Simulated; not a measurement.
# C3H7AlS: single point in a Gaussian basis

Aim: a single point in a Gaussian basis, for C3H7AlS, run from a script. SMILES: CC=C[S][AlH2].

Computed with an electronic-structure code, driven from Python. Level of theory: B3LYP/cc-pVDZ.

## (1) The system

Bond lengths: C1–C2 1.446 Å, C2–C3 1.341 Å, C3–S4 1.739 Å, S4–Al5 2.300 Å, C1–H6 1.107 Å, C1–H7 1.092 Å, C1–H8 1.175 Å, C2–H9 1.122 Å, C3–H10 1.118 Å, Al5–H11 1.618 Å, Al5–H12 1.583 Å. Angles (14 of 16 angles, heavy atoms first): C1–C2–C3 122.5°, C2–C3–S4 126.9°, C3–S4–Al5 93.5°, C1–C2–H9 116.4°, C3–C2–H9 121.1°, C2–C1–H6 113.5°, C2–C1–H7 112.5°, C2–C1–H8 108.1°, C2–C3–H10 115.7°, S4–C3–H10 117.3°, S4–Al5–H11 120.2°, S4–Al5–H12 117.9°, H6–C1–H7 109.8°, H6–C1–H8 104.8°.

The script holds or builds the structure itself.

## (2) The code

c3h7als_energy.py

```python
# -*- coding: utf-8 -*-
"""Single point of C3H7AlS in a Gaussian basis."""

import dft as az
import numpy as np

BASIS = "cc-pVDZ"
FUNCTIONAL = "b3lyp"

GEOMETRY = """
C    -0.89290    0.66150    1.30200
C     0.52850    0.51870    1.07770
C     1.07140    0.55560   -0.14800
S     0.24360    0.84430   -1.64930
Al   -0.06890   -1.39450   -2.07230
H    -1.17320    0.66270    2.37280
H    -1.47890   -0.08850    0.76610
H    -1.22000    1.71830    0.90590
H     1.16620    0.37350    1.98980
H     2.18120    0.42620   -0.19060
H    -1.32840   -2.17630   -1.42460
H     1.04840   -2.15670   -2.89540
"""

geometry = az.Crystal.molecule()
for line in GEOMETRY.strip().splitlines():
    symbol, *xyz = line.split()
    geometry = geometry.atom(symbol, [float(v) for v in xyz])

calculation = (
    geometry.calculation()
    .basis(gaussian=BASIS)
    .functional(FUNCTIONAL)
    .forces()
)
result = calculation.run(threads=1)
data = result.report

print(f"E = {data['free_energy_ev']:.6f} eV = {data['free_energy_ev'] / 27.211386246:.7f} Ha")
print("converged:", data["converged"], " doubts:", data["published_state_doubts"] or "none")

state = data["mean_field"]["state"]
print(f"mean field: {state['energy']['hartree']:.7f} Ha, <S^2> = {abs(state['spin_squared']):.4f}, stability: {state.get('stability', {}).get('kind')}")

symbols = [site.symbol for site in geometry.cartesian_sites]
forces = np.array(data["forces_ev_ang"])
print("largest force", round(float(np.linalg.norm(forces, axis=1).max()), 4), "eV/A, rms", round(float(np.sqrt((forces ** 2).mean())), 4))

charges = data["charge_distribution"]
dipole = np.array(charges["dipole_moment_e_ang"]) * 4.803205
print("dipole (D): {:.3f} {:.3f} {:.3f}, length {:.3f}".format(*dipole, np.linalg.norm(dipole)))
print("atom  Mulliken   Lowdin")
for symbol, m, l in zip(symbols, charges["mulliken_charges_e"], charges["lowdin_charges_e"]):
    print(f"{symbol:4s} {m:9.3f} {l:8.3f}")
```

## (3) Launch

On the command line:

```
python c3h7als_energy.py
```

The program printed:

```text
E = -20658.198503 eV = -759.1747924 Ha
converged: True  doubts: none
mean field: -759.1747924 Ha, <S^2> = 0.0000, stability: minimum
largest force 3.2081 eV/A, rms 0.866
dipole (D): -0.244 -0.930 0.762, length 1.227
atom  Mulliken   Lowdin
C        0.008   -0.004
C       -0.053   -0.089
C       -0.119   -0.229
S       -0.194    0.325
Al       0.410    0.024
H        0.021    0.014
H        0.052    0.023
H        0.054    0.045
H        0.001    0.034
H        0.026    0.019
H       -0.107   -0.081
H       -0.100   -0.080
```

Run time: 7.7 s. Hardware: 1 thread of Arm Neoverse V1, shared host; peak memory 0.31 GiB.

Lines on the test bed's own set-up are left out of the output.

A comment line of the script is reworded here; the code is as run.

## (4) Size and end state of the run

The report of the run holds:

```csv
item,value
SCF cycles in all,18
orbitals,113
total energy (eV),-20658.19850
```

## (5) Outcome

| quantity | value |
| --- | --- |
| total energy | -20658.1985 eV |
| largest force | 3.208 eV/Å |
| dipole moment | 1.23 D |

Forces reach 3.21 eV/Å, so the atoms aren't at rest. What to keep in mind:
- The geometry is a force-field or estimated start, not a minimum of this method, and the basis set is short of its limit.
- The Löwdin charges here are taken after orthogonalising the functions within each atom; they differ from plain Löwdin charges, and their signs can be unphysical.
- b3lyp holds the VWN-RPA fit, as in Gaussian; the form of ORCA and Turbomole is b3lyp5.
